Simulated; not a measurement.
**C: a trial structure relaxed**

Where does C go from the start given, bcc type (Im-3m, No. 229)?


Program: an electronic-structure code. Level of theory: DFT PBE, scalar-relativistic, plane waves, PAW. These are calculated values, not measurements.

## (1) The structure to begin with

The structure is cubic, space group Im-3m (No. 229). Conventional cell: a = 2.885 Å, b = 2.885 Å, c = 2.885 Å, α = 90.00°, β = 90.00°, γ = 90.00°. C (site symmetry m-3m) has 8 C at 2.50 Å as nearest neighbours.

Structure file:

```cif
data_structure
_symmetry_space_group_name_H-M 'P 1'
_symmetry_Int_Tables_number 1
_cell_length_a 2.4981
_cell_length_b 2.4981
_cell_length_c 2.4981
_cell_angle_alpha 109.471
_cell_angle_beta 109.471
_cell_angle_gamma 109.471
_cell_volume 12.00
loop_
_atom_site_label
_atom_site_type_symbol
_atom_site_fract_x
_atom_site_fract_y
_atom_site_fract_z
_atom_site_occupancy
C1 C 0.00000 0.00000 0.00000 1
```

## (2) Quick check of gap, pressure and forces

input.yaml

```yaml
crystal:
  lattice:
    - [-1.4422620478, 1.4422620478, 1.4422620478]
    - [1.4422620478, -1.4422620478, 1.4422620478]
    - [1.4422620478, 1.4422620478, -1.4422620478]
  atoms:
    - { symbol: C, position: [0.0, 0.0, 0.0] }
basis:
  ecutwfc: 420
kpoints:
  mp_grid: { grid: [8, 8, 8] }
hamiltonian:
  xc: pbe
scf:
  occupations: { method: gaussian, width: 0.1 }
  lower_state_search: "off"
output:
  forces: true
  stress: true
  eigenvalues: true
```

The program printed, cut to the lines that bear on the results:

```text
Warning: RAYON_NUM_THREADS=1 ignored (pool sized by the plan → 1); use --threads N
[...]
Pseudopotentials: kind: paw
Pseudopotential: C, paw, valence charge 4, recommended cutoff 420 eV (normal), C.paw
Functional definition: PBE
[...]
Crystal: 1 atoms, lattice volume = 12.000 Å³
Basis set: ecut = 420 eV, 225 PW (Γ), exchange–correlation on 36×36×36 points (8 copies of the dense FFT grid, shifted against one another)
Bands: 6, of which v1, the nominal top of the filled ones, is band 2 counted from 1 (1 counted from 0)
Symmetry: 48 space group operations
Space group: Im-3m (ITA 229), of the structure as read, at distance tolerance 2.3e-5 Å
k-points: 29 of 512
[...]
SCF iter   1: F=—  HF=-245.755417 eV  |F-HF|=—  |Δ(HF+E_count)|=         —  Δρ=2.09e-3  dr2=3.51e-4  ethr=1.77e-3  ⟨swp⟩=4.8  Hψ=1291  notcnv=0
[...]
SCF iter   6: F=-245.755432 eV  HF=-245.755432 eV  |F-HF|=1.71e-13  |Δ(HF+E_count)|=  2.85e-11  Δρ=3.55e-8  dr2=1.15e-13  ethr=1.00e-12  ⟨swp⟩=1.5  Hψ=560  notcnv=0
[...]
SCF converged after 6 iterations
Free energy (F): -245.755432 eV
[...]
E sigma→0 (E₀):  -245.754747 eV
Entropy (-TS):   -0.001371 eV (-1.371 meV/atom)
Fermi energy:    3.651761 eV
[...]
--- Forces (eV/Å), atoms counted from 1 ---
  atom   1  C      0.00000000    -0.00000000     0.00000000
[...]
--- Stress (GPa, compression-positive) ---
      -30.136336       0.000000       0.000000
        0.000000     -30.136336      -0.000000
        0.000000       0.000000     -30.136336
  P = ⅓ Tr σ = -30.1363 GPa (-301.363 kbar)
--- Band table (eV; the first three rows and the last of 29) ---
  k-point 0: bands = ["-9.6135", "8.6469", "8.6469", "8.6469", "22.9781", "29.2244"]
[...]
```

It took 0.44 s on 1 thread of an x86-64 CPU, shared host; peak memory 0.3 GiB.

The probe gives pressure -30.1 GPa, largest force 0.00 eV/Å, gap on this mesh none (metal). With stress or forces this large, a rough relaxation on a coarse mesh goes ahead of the careful one.

[end of part 1 of 4]
